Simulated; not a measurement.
**TiAs: from a guess to a relaxed structure**

Where does this trial cell of TiAs go when cell and atoms are let free?

Method: DFT PBE, scalar-relativistic, plane waves, PAW.

## 1. The starting structure

It takes space group Pm-3m (No. 221, cubic). The conventional cell has a = 3.287 Å, b = 3.287 Å, c = 3.287 Å, α = 90.00°, β = 90.00°, γ = 90.00°. Around Ti (site symmetry m-3m) lie 8 As at 2.85 Å. As (site symmetry m-3m) is surrounded by 8 Ti at 2.85 Å.

As a file:

```cif
data_structure
_symmetry_space_group_name_H-M 'Pm-3m'
_symmetry_Int_Tables_number 221
_cell_length_a 3.2866
_cell_length_b 3.2866
_cell_length_c 3.2866
_cell_angle_alpha 90.000
_cell_angle_beta 90.000
_cell_angle_gamma 90.000
_cell_volume 35.50
loop_
_atom_site_label
_atom_site_type_symbol
_atom_site_symmetry_multiplicity
_atom_site_Wyckoff_symbol
_atom_site_fract_x
_atom_site_fract_y
_atom_site_fract_z
_atom_site_occupancy
Ti1 Ti 1 b 0.50000 0.50000 0.50000 1
As1 As 1 a 0.00000 0.00000 0.00000 1
```

A structure generator made this guess: species swapped into a database cell of MgHg (Pm-3m, No. 221), with Ti on the Mg sites and As on the Hg sites. Its size is a rough estimate.

## 2. A first look at the guess

File input.yaml:

```yaml
crystal:
  lattice:
    - [3.28658666, 0.0, 0.0]
    - [0.0, 3.28658666, 0.0]
    - [0.0, 0.0, 3.28658666]
  atoms:
    - { symbol: Ti, position: [0.5, 0.5, 0.5] }
    - { symbol: As, position: [0.0, 0.0, 0.0] }
basis:
  ecutwfc: 420
kpoints:
  mp_grid: { grid: [6, 6, 6] }
hamiltonian:
  xc: pbe
scf:
  occupations: { method: gaussian, width: 0.1 }
  lower_state_search: "off"
output:
  forces: true
  stress: true
  eigenvalues: true
```

Launch:

```
$ dft run input.yaml --threads 1 --pin off --max-ram 2048MiB --backend cpu --events-out ev --progress --plain --runs-dir out
```

Standard output, shortened:

```text
[...]
SCF converged after 6 iterations
Free energy (F): -7356.865716 eV
[...]
E sigma→0 (E₀):  -7356.857536 eV
Entropy (-TS):   -0.016361 eV (-8.180 meV/atom)
Fermi energy:    13.192646 eV
[...]
--- Forces (eV/Å), atoms counted from 1 ---
  atom   1  Ti     0.00000000     0.00000000    -0.00000000
  atom   2  As    -0.00000000     0.00000000     0.00000000
[...]
--- Stress (GPa, compression-positive) ---
       -8.245963      -0.000000       0.000000
       -0.000000      -8.245963       0.000000
       -0.000000      -0.000000      -8.245963
  P = ⅓ Tr σ = -8.2460 GPa (-82.460 kbar)
--- Band table (eV; the first three rows and the last of 20) ---
  k-point 0: bands = ["-43.8843", "-22.0068", "-22.0068", "-22.0012", "-22.0012", "-22.0012", "-20.0888", "-20.0888", "-20.0888", "0.4588", "12.1463", "12.1463", "13.8547", "13.8547", "13.8547", "14.8447", "14.8447", "14.8447"]
[...]
```

Run time: 0.56 s. Hardware: 1 thread of Intel Xeon 6975P-C (Granite Rapids), shared host; peak memory 0.38 GiB.

From the probe: pressure -8.2 GPa, largest force 0.00 eV/Å, gap on this mesh none (metal). A guess like this is first relaxed loosely on the coarse mesh.

## 3. Coarse relaxation

input.yaml: that of step 2 with these lines changed.

```diff
@@ -21 +21,6 @@
   eigenvalues: true
+relax:
+  adjacent_minimum: "off"
+  f_tol: 0.04
+  max_steps: 70
+  cell: { stress_tol: 0.4 }
```

Launch:

```
$ dft run input.yaml --threads 1 --pin off --max-ram 2048MiB --backend cpu --events-out ev --progress --plain --runs-dir out
```

Standard output:

```text
Warning: RAYON_NUM_THREADS=1 ignored (pool sized by the plan → 1); use --threads N
Engine: dft, x86_64-unknown-linux-gnu
Pseudopotentials: kind: paw
Pseudopotential: Ti, paw, valence charge 12, recommended cutoff 420 eV (normal), Ti.paw
Pseudopotential: As, paw, valence charge 15, recommended cutoff 420 eV (normal), As.paw
Functional definition: PBE
  parameter kappa = 0.804
  parameter beta = 0.06672455060314922
  exchange = pbe_x(kappa = kappa, mu = beta*pi^2/3)
  correlation = pbe_c(beta = beta)
Crystal: 2 atoms, lattice volume = 35.501 Å³
Basis set: ecut = 420 eV, 739 PW (Γ), exchange–correlation on 48×48×48 points (8 copies of the dense FFT grid, shifted against one another)
Bands: 18, of which v1, the nominal top of the filled ones, is band 14 counted from 1 (13 counted from 0)
Symmetry: 48 space group operations
Space group: Pm-3m (ITA 221), of the structure as read, at distance tolerance 3.3e-5 Å
k-points: 20 of 216
Non-local potential: Ti, projectors of the file, l = 0: 3, l = 1: 2, l = 2: 3, l = 3: 1
Non-local potential: As, projectors of the file, l = 0: 2, l = 1: 2, l = 2: 3, l = 3: 1
PAW form: soft (Blöchl's): semilocal exchange-correlation on the pseudo side does not see the compensation charge
PAW one-centre angular grid: Ti, 590 points (default); XC on 64 Gauss nodes
PAW one-centre angular grid: As, 590 points (default); XC on 64 Gauss nodes
Initial density: superposition of atomic densities (neutral atoms: chi_scale 0, normalization atom), corrected by the library's trained network
Initial wavefunctions: pseudopotential atomic-orbital guess
Functional: x = pbe(κ = 0.804, μ = 0.2195149727645171), c = pbe(β = 0.06672455060314922)
SCF iter   1: F=—  HF=-7356.867169 eV  |F-HF|=—  |Δ(HF+E_count)|=         —  Δρ=4.33e-3  dr2=1.15e-2  ethr=1.77e-3  ⟨swp⟩=4.9  Hψ=1456  notcnv=0
preconditioner: auto → none  [metal: Δε(μ)=0.068 eV  Ē_g=6.289 eV  σ=0.100 eV  W_gap=0.35  n_scr=6 (ndim 8)  ℏωp=18.7 eV  f_vac=0.000  D(μ)=3.14/eV (n_scr^D=32)  sad-step TF]
SCF iter   2: F=—  HF=-7356.866619 eV  |F-HF|=—  |Δ(HF+E_count)|=   5.50e-4  Δρ=3.36e-3  dr2=7.24e-3  ethr=4.25e-5  ⟨swp⟩=1.0  Hψ=520  notcnv=0
SCF iter   3: F=—  HF=-7356.866011 eV  |F-HF|=—  |Δ(HF+E_count)|=   6.08e-4  Δρ=8.31e-4  dr2=4.70e-4  ethr=2.68e-5  ⟨swp⟩=2.5  Hψ=564  notcnv=0
SCF iter   4: F=—  HF=-7356.865726 eV  |F-HF|=—  |Δ(HF+E_count)|=   2.86e-4  Δρ=4.20e-4  dr2=3.38e-5  ethr=1.74e-6  ⟨swp⟩=2.0  Hψ=586  notcnv=0
SCF iter   5: F=—  HF=-7356.865720 eV  |F-HF|=—  |Δ(HF+E_count)|=   5.72e-6  Δρ=7.41e-5  dr2=2.27e-6  ethr=1.25e-7  ⟨swp⟩=2.0  Hψ=601  notcnv=0
SCF iter   6: F=-7356.865716 eV  HF=-7356.865717 eV  |F-HF|=1.10e-7  |Δ(HF+E_count)|=   3.32e-6  Δρ=1.20e-5  dr2=3.41e-8  ethr=3.70e-10  ⟨swp⟩=4.0  Hψ=1603  notcnv=0
SCF 1 converged in 6 iterations: F = -7356.865716 eV  dr2 = 3.41e-8
relax step   1: F+E_penalty+E_count = -7356.86571645 eV  Δ(F+E_penalty+E_count) = +0.000e0 eV  max|allowed force component| = 3.550e-29 eV/Å  Δτ_max = 0.0000 Å  P = -8.246 GPa  Ω = 35.501 Å³  (6 SCF iters, dr2 threshold 1.00e-7 eV, accepted)
Crystal: 2 atoms, lattice volume = 30.641 Å³
Basis set: ecut = 420 eV, 619 PW (Γ), exchange–correlation on 48×48×48 points (8 copies of the dense FFT grid, shifted against one another)
Initial density: handed on by an earlier stage of this run
Initial wavefunctions: those handed on with the density
iter 1 solved again at ethr=3.14e-4 eV; its pass at ethr=3.10e-3 eV (dr2=8.48e-2 eV) is discarded
SCF iter   1: F=—  HF=-7356.904592 eV  |F-HF|=—  |Δ(HF+E_count)|=         —  Δρ=1.21e-2  dr2=8.47e-2  ethr=3.14e-4  ⟨swp⟩=1.0  Hψ=1969  notcnv=0
preconditioner: auto → none  [metal: Δε(μ)=0.051 eV  Ē_g=6.996 eV  σ=0.100 eV  W_gap=0.27  n_scr=6 (ndim 8)  ℏωp=20.1 eV  f_vac=0.000  D(μ)=2.92/eV (n_scr^D=32)]
SCF iter   2: F=—  HF=-7356.890879 eV  |F-HF|=—  |Δ(HF+E_count)|=   1.37e-2  Δρ=5.20e-3  dr2=1.55e-2  ethr=3.14e-4  ⟨swp⟩=1.9  Hψ=414  notcnv=0
SCF iter   3: F=—  HF=-7356.888266 eV  |F-HF|=—  |Δ(HF+E_count)|=   2.61e-3  Δρ=4.71e-4  dr2=2.75e-5  ethr=5.74e-5  ⟨swp⟩=2.0  Hψ=471  notcnv=0
SCF iter   4: F=—  HF=-7356.888261 eV  |F-HF|=—  |Δ(HF+E_count)|=   4.77e-6  Δρ=2.20e-4  dr2=6.97e-6  ethr=1.02e-7  ⟨swp⟩=2.0  Hψ=610  notcnv=0
SCF iter   5: F=—  HF=-7356.888263 eV  |F-HF|=—  |Δ(HF+E_count)|=   1.86e-6  Δρ=6.42e-5  dr2=1.02e-6  ethr=2.58e-8  ⟨swp⟩=2.0  Hψ=582  notcnv=0
SCF iter   6: F=-7356.888263 eV  HF=-7356.888263 eV  |F-HF|=8.18e-8  |Δ(HF+E_count)|=   1.33e-7  Δρ=1.60e-5  dr2=1.09e-7  ethr=7.41e-10  ⟨swp⟩=5.0  Hψ=1398  notcnv=0
SCF 2 converged in 6 iterations: F = -7356.888263 eV  dr2 = 1.09e-7
relax step   2: F+E_penalty+E_count = -7356.88826320 eV  Δ(F+E_penalty+E_count) = -2.255e-2 eV  max|allowed force component| = 6.771e-30 eV/Å  Δτ_max = 0.0000 Å  P = +9.014 GPa  Ω = 30.641 Å³  energy of the carried Pulay correction = +6.631e-4 eV  (6 SCF iters, dr2 threshold 2.00e-7 eV, accepted)
Crystal: 2 atoms, lattice volume = 33.000 Å³
iter 1 solved again at ethr=1.31e-4 eV; its pass at ethr=3.10e-3 eV (dr2=3.53e-2 eV) is discarded
SCF iter   1: F=—  HF=-7356.948152 eV  |F-HF|=—  |Δ(HF+E_count)|=         —  Δρ=7.44e-3  dr2=3.53e-2  ethr=1.31e-4  ⟨swp⟩=1.0  Hψ=2069  notcnv=0
preconditioner: auto → none  [metal: Δε(μ)=0.008 eV  Ē_g=6.739 eV  σ=0.100 eV  W_gap=0.04  n_scr=6 (ndim 8)  ℏωp=19.4 eV  f_vac=0.000  D(μ)=2.96/eV (n_scr^D=32)]
SCF iter   2: F=—  HF=-7356.943226 eV  |F-HF|=—  |Δ(HF+E_count)|=   4.93e-3  Δρ=3.34e-3  dr2=6.97e-3  ethr=1.31e-4  ⟨swp⟩=1.1  Hψ=364  notcnv=0
SCF iter   3: F=—  HF=-7356.942136 eV  |F-HF|=—  |Δ(HF+E_count)|=   1.09e-3  Δρ=3.13e-4  dr2=2.45e-5  ethr=2.58e-5  ⟨swp⟩=1.9  Hψ=393  notcnv=0
SCF iter   4: F=—  HF=-7356.942114 eV  |F-HF|=—  |Δ(HF+E_count)|=   2.22e-5  Δρ=1.43e-4  dr2=3.00e-6  ethr=9.06e-8  ⟨swp⟩=2.0  Hψ=605  notcnv=0
SCF iter   5: F=—  HF=-7356.942114 eV  |F-HF|=—  |Δ(HF+E_count)|=   8.75e-7  Δρ=3.44e-5  dr2=2.96e-7  ethr=1.11e-8  ⟨swp⟩=2.0  Hψ=597  notcnv=0
SCF iter   6: F=-7356.942115 eV  HF=-7356.942115 eV  |F-HF|=2.31e-9  |Δ(HF+E_count)|=   5.71e-8  Δρ=5.47e-6  dr2=7.83e-9  ethr=7.41e-10  ⟨swp⟩=4.3  Hψ=1335  notcnv=0
SCF 3 converged in 6 iterations: F = -7356.942115 eV  dr2 = 7.83e-9
relax step   3: F+E_penalty+E_count = -7356.94211451 eV  Δ(F+E_penalty+E_count) = -5.385e-2 eV  max|allowed force component| = 6.327e-30 eV/Å  Δτ_max = 0.0000 Å  P = -1.023 GPa  Ω = 33.000 Å³  energy of the carried Pulay correction = +3.294e-4 eV  (6 SCF iters, dr2 threshold 2.00e-7 eV, accepted)
Crystal: 2 atoms, lattice volume = 32.743 Å³
iter 1 solved again at ethr=1.23e-6 eV; its pass at ethr=3.10e-3 eV (dr2=3.33e-4 eV) is discarded
SCF iter   1: F=—  HF=-7356.943132 eV  |F-HF|=—  |Δ(HF+E_count)|=         —  Δρ=7.09e-4  dr2=3.19e-4  ethr=1.23e-6  ⟨swp⟩=2.4  Hψ=1803  notcnv=0
preconditioner: auto → none  [metal: Δε(μ)=0.099 eV  Ē_g=6.745 eV  σ=0.100 eV  W_gap=0.45  n_scr=6 (ndim 8)  ℏωp=19.5 eV  f_vac=0.000  D(μ)=3.13/eV (n_scr^D=32)]
SCF iter   2: F=—  HF=-7356.943087 eV  |F-HF|=—  |Δ(HF+E_count)|=   4.47e-5  Δρ=3.15e-4  dr2=6.21e-5  ethr=1.18e-6  ⟨swp⟩=1.1  Hψ=363  notcnv=0
SCF iter   3: F=—  HF=-7356.943060 eV  |F-HF|=—  |Δ(HF+E_count)|=   2.76e-5  Δρ=2.90e-5  dr2=2.01e-7  ethr=2.30e-7  ⟨swp⟩=1.9  Hψ=394  notcnv=0
iter 4 did not close the SCF: its close was put off for the readings that it lacked (scf_convergence_deferred on its scf_iter line)
SCF iter   4: F=-7356.943060 eV  HF=-7356.943060 eV  |F-HF|=2.86e-9  |Δ(HF+E_count)|=   5.91e-9  Δρ=1.31e-5  dr2=2.60e-8  ethr=7.44e-10  ⟨swp⟩=2.0  Hψ=605  notcnv=0
iter 5 did not close the SCF: its close was put off for the readings that it lacked (scf_convergence_deferred on its scf_iter line)
SCF iter   5: F=-7356.943060 eV  HF=-7356.943060 eV  |F-HF|=6.60e-10  |Δ(HF+E_count)|=   5.96e-9  Δρ=3.34e-6  dr2=2.64e-9  ethr=9.63e-11  ⟨swp⟩=2.0  Hψ=596  notcnv=0
SCF iter   6: F=-7356.943060 eV  HF=-7356.943060 eV  |F-HF|=1.27e-11  |Δ(HF+E_count)|=  6.09e-10  Δρ=5.21e-7  dr2=6.54e-11  ethr=9.78e-12  ⟨swp⟩=1.1  Hψ=853  notcnv=0
SCF 4 converged in 6 iterations: F = -7356.943060 eV  dr2 = 6.54e-11
relax step   4: F+E_penalty+E_count = -7356.94305957 eV  Δ(F+E_penalty+E_count) = -9.451e-4 eV  max|allowed force component| = 1.473e-29 eV/Å  Δτ_max = 0.0000 Å  P = -0.105 GPa  Ω = 32.743 Å³  energy of the carried Pulay correction = +3.646e-4 eV  (6 SCF iters, dr2 threshold 2.00e-7 eV, accepted)
Initial wavefunctions: pseudopotential atomic-orbital guess (no wavefunctions were taken with the density)
iter 1 solved again at ethr=4.45e-9 eV; its pass at ethr=3.10e-3 eV (dr2=1.20e-6 eV) is discarded
SCF iter   1: F=—  HF=-7356.942659 eV  |F-HF|=—  |Δ(HF+E_count)|=         —  Δρ=7.42e-5  dr2=2.75e-7  ethr=4.45e-9  ⟨swp⟩=3.0  Hψ=2489  notcnv=0
preconditioner: auto → none  [metal: Δε(μ)=0.101 eV  Ē_g=6.751 eV  σ=0.100 eV  W_gap=0.46  n_scr=6 (ndim 8)  ℏωp=19.5 eV  f_vac=0.000  D(μ)=3.13/eV (n_scr^D=32)]
SCF iter   2: F=—  HF=-7356.942640 eV  |F-HF|=—  |Δ(HF+E_count)|=   1.90e-5  Δρ=3.91e-5  dr2=1.08e-7  ethr=1.02e-9  ⟨swp⟩=2.0  Hψ=628  notcnv=0
SCF iter   3: F=—  HF=-7356.942641 eV  |F-HF|=—  |Δ(HF+E_count)|=   9.58e-8  Δρ=1.16e-5  dr2=8.75e-9  ethr=4.01e-10  ⟨swp⟩=2.1  Hψ=457  notcnv=0
iter 4 did not close the SCF: its close was put off for the readings that it lacked (scf_convergence_deferred on its scf_iter line)
SCF iter   4: F=-7356.942641 eV  HF=-7356.942641 eV  |F-HF|=5.28e-11  |Δ(HF+E_count)|=   1.19e-8  Δρ=2.05e-6  dr2=5.95e-10  ethr=3.24e-11  ⟨swp⟩=2.0  Hψ=603  notcnv=0
iter 5 did not close the SCF: its close was put off for the readings that it lacked (scf_convergence_deferred on its scf_iter line)
SCF iter   5: F=-7356.942641 eV  HF=-7356.942641 eV  |F-HF|=3.64e-12  |Δ(HF+E_count)|=  2.98e-10  Δρ=1.42e-7  dr2=6.29e-12  ethr=2.21e-12  ⟨swp⟩=2.5  Hψ=567  notcnv=0
SCF iter   6: F=-7356.942641 eV  HF=-7356.942641 eV  |F-HF|=1.82e-12  |Δ(HF+E_count)|=    0.00e0  Δρ=3.20e-8  dr2=1.09e-13  ethr=1.00e-12  ⟨swp⟩=1.6  Hψ=861  notcnv=0
SCF 5 converged in 6 iterations: F = -7356.942641 eV  dr2 = 1.09e-13
relax step   5: F+E_penalty+E_count = -7356.94264051 eV  Δ(F+E_penalty+E_count) = +4.191e-4 eV  max|allowed force component| = 4.207e-30 eV/Å  Δτ_max = 0.0000 Å  P = -0.095 GPa  Ω = 32.743 Å³  stress off target by 9.53e-2 GPa  SCF on the basis re-selected at this cell (its energy is not comparable with the rows above)  (6 SCF iters)
basis re-selected at this cell: Δ(F+E_penalty+E_count) = +4.191e-4 eV, ΔP = +0.009 GPa vs the last step (what re-selecting the basis moved, of the pressure what is left beyond the Pulay correction that the steps carried, after the strain that the cell walked since its last selection, with what the two solves' SCF thresholds leave and, on support functions, any second-order correction that the steps lacked; it is no measure of the basis error at this ecutwfc). This SCF's stress stands 9.53e-2 GPa from its target on what of the cell is left free (relax.cell.stress_tol is 4.00e-1 GPa) and its largest allowed force component is 4.21e-30 eV/Å (relax.f_tol is 4.00e-2 eV/Å): within both
SCF converged after 6 iterations
Free energy (F): -7356.942641 eV
Harris-Foulkes:  -7356.942641 eV  (|F-HF|=1.82e-12)
Internal energy: -7356.927015 eV  (E = F + TS)
E sigma→0 (E₀):  -7356.934828 eV
Entropy (-TS):   -0.015626 eV (-7.813 meV/atom)
Fermi energy:    14.558293 eV
--- Per-component energies (eV) ---
  E_band       = -311.029719
  E_kinetic    = 377.729486
  E_local      = -2127.113812  (includes V_loc(G=0)·N_el)
  E_nonlocal   = -661.559414
  E_hartree    = 1121.319249
  E_xc         = -178.177505
  E_vxc        = -203.281236  (∫ρ·V_xc dr)
  E_paw        = -2883.206706  (= ΣΔE_a)
  E_vpaw       = 60.556624  (= ΣTr[D̂ρ^β])
  E_aug_tail   = 0.000133  (compensation charges beyond the density's cutoff)
  E_ewald      = -3005.918446
  E_smearing   = -0.015626  (= −TS)
  E_closure    = 0.000000  (closes the sum)
  Σ components = -7356.942641   (vs F -7356.942641, Δ=0.00e0)
--- Forces (eV/Å), atoms counted from 1 ---
  atom   1  Ti     0.00000000    -0.00000000    -0.00000000
  atom   2  As     0.00000000     0.00000000    -0.00000000
  max |Σ_I F_I| component: 8.81e-30 eV/Å
--- Stress (GPa, compression-positive) ---
       -0.095323      -0.000000       0.000000
       -0.000000      -0.095323      -0.000000
        0.000000      -0.000000      -0.095323
  P = ⅓ Tr σ = -0.0953 GPa (-0.953 kbar)
--- Band table (eV; the first three rows and the last of 20) ---
  k-point 0: bands = ["-42.3183", "-20.6815", "-20.6815", "-20.6725", "-20.6725", "-20.6725", "-18.5243", "-18.5243", "-18.5243", "1.3272", "13.3399", "13.3399", "15.3431", "15.3431", "15.3431", "16.4076", "16.4076", "16.4076"]
  k-point 1: bands = ["-42.3149", "-20.6813", "-20.6772", "-20.6752", "-20.6752", "-20.6724", "-18.5653", "-18.5187", "-18.5187", "1.6815", "11.8901", "13.5071", "14.6050", "14.6050", "15.3952", "16.4456", "17.4360", "17.4360"]
  k-point 2: bands = ["-42.3080", "-20.6809", "-20.6805", "-20.6805", "-20.6721", "-20.6687", "-18.6465", "-18.5074", "-18.5074", "2.5983", "9.2886", "13.8756", "13.8756", "13.8841", "16.4709", "16.5232", "19.0282", "19.0282"]
  k-point 19: bands = ["-42.2785", "-20.6944", "-20.6944", "-20.6944", "-20.6530", "-20.6530", "-18.6251", "-18.6251", "-18.6251", "6.2745", "9.8470", "9.8470", "9.8470", "17.3368", "17.3368", "17.7714", "17.7714", "17.7714"]
--- Relaxed structure (4 steps of the walk, 4 accepted, 1 SCFs on fresh bases) ---
  F+E_penalty+E_count = -7356.94264051 eV   max|allowed force component| = 4.207e-30 eV/Å   (the final SCF, on the basis selected at the relaxed cell)
  cell:  # Å, volume = 32.7432 Å³
    - [3.1991929888030355, -1.8055593228630336e-35, 3.851859888774472e-34]
    - [-1.4645092285444605e-34, 3.1991929888030355, 0.0]
    - [3.851859888774472e-34, 0.0, 3.199192988803036]
  atoms:
    - { symbol: Ti, position: [0.49999999999999994, 0.49999999999999994, 0.49999999999999994] }
    - { symbol: As, position: [-7.383732913077997e-47, -2.4416541937837123e-36, -1.2208270968904683e-36] }
```

It took 3.1 s on 1 thread of Intel Xeon 6975P-C (Granite Rapids), shared host; peak memory 0.4 GiB.

Step by step:

```csv
step,energy from step 1 (eV/cell),largest force component (eV/Å),pressure (GPa),volume (Å³)
1,0.0000,0.0000,-8.25,35.50
2,-0.0225,0.0000,9.01,30.64
3,-0.0764,0.0000,-1.02,33.00
4,-0.0773,0.0000,-0.10,32.74
5,-0.0769,0.0000,-0.10,32.74
```

Step 1 is the start. Step 5 repeats the geometry before it on a plane-wave basis chosen anew for that cell, so its energy need not be comparable with the rows above.

|  | before | after | change |
| --- | --- | --- | --- |
| a (Å) | 3.287 | 3.199 | -2.7 % |
| b (Å) | 3.287 | 3.199 | -2.7 % |
| c (Å) | 3.287 | 3.199 | -2.7 % |
| volume (Å³/atom) | 17.75 | 16.37 | -7.8 % |
| shortest distance (Å) | 2.846 | 2.771 | -2.7 % |
| space group (0.01 Å) | Pm-3m | Pm-3m | same |

The run keeps the 48 symmetry operations of the start, so it could not have lowered the symmetry.

## 4. Spin check on a coarse mesh

File input.yaml:

```yaml
crystal:
  lattice:
    - [3.1991929888, 0.0, 0.0]
    - [0.0, 3.1991929888, 0.0]
    - [0.0, 0.0, 3.1991929888]
  atoms:
    - { symbol: Ti, position: [0.5, 0.5, 0.5], spin: 1.0 }
    - { symbol: As, position: [0.0, 0.0, 0.0] }
basis:
  ecutwfc: 420
kpoints:
  mp_grid: { grid: [6, 6, 6] }
hamiltonian:
  xc: pbe
scf:
  occupations: { method: gaussian, width: 0.1 }
  lower_state_search: "off"
output:
  forces: true
  stress: true
  eigenvalues: true
  populations: true
magnetization:
  spin_polarized: true
```

Launch:

```
$ dft run input.yaml --threads 1 --pin off --max-ram 2048MiB --backend cpu --events-out ev --progress --plain --runs-dir out
```

Standard output, shortened:

```text
[...]
SCF converged after 36 iterations
Magnetization: 0.0000 μB (13.5000 up, 13.5000 down)
Absolute magnetization: 0.0000 μB (∫|ρ↑−ρ↓|, with the PAW one-centre terms)
Spin contamination: 0.0000 ħ² per cell (⟨S²⟩ above its minimum at these occupations)
Per-site moments (μB) at R_I (Å): [(2.653220129371923e-5, 1.1428652399628194), (2.9861713483646224e-6, 1.1428652399628194)]
Free energy (F): -7356.942641 eV
[...]
E sigma→0 (E₀):  -7356.934828 eV
Entropy (-TS):   -0.015626 eV (-7.813 meV/atom)
Fermi energy:    14.558293 eV
[...]
--- Forces (eV/Å), atoms counted from 1 ---
  atom   1  Ti     0.00000000     0.00000000     0.00000000
  atom   2  As    -0.00000000     0.00000000     0.00000000
[...]
--- Stress (GPa, compression-positive) ---
       -0.095334      -0.000000       0.000000
        0.000000      -0.095334       0.000000
        0.000000       0.000000      -0.095334
  P = ⅓ Tr σ = -0.0953 GPa (-0.953 kbar)
--- Band table (eV; the first three rows and the last of 40) ---
  k-point 0 ↑: bands = ["-42.3183", "-20.6815", "-20.6815", "-20.6725", "-20.6725", "-20.6725", "-18.5243", "-18.5243", "-18.5243", "1.3272", "13.3399", "13.3399", "15.3431", "15.3431", "15.3431", "16.4076", "16.4076", "16.4076"]
[...]
--- Löwdin populations: 2 sites ---
  site symbol       q [e]    m [muB]
     0     Ti     11.4915     0.0000
     1     As     15.3977     0.0000
  spilling = 0.004103 (of n_electrons = 27.000000)
```

Wall time 2.9 s (1 thread of Intel Xeon 6975P-C (Granite Rapids), shared host); peak memory 0.38 GiB.

Site by site:

| atom | Löwdin electrons |
| --- | --- |
| Ti1 | 11.49 |
| As2 | 15.40 |

The same cell is solved with trial moments on Ti. The largest site moment that stays is 0.00 μB and the cell's total 0.00 μB. The workflow keeps spin only above 0.25 μB on a site, so the next run goes without spin.

(Part 1 of 2 ends here.)
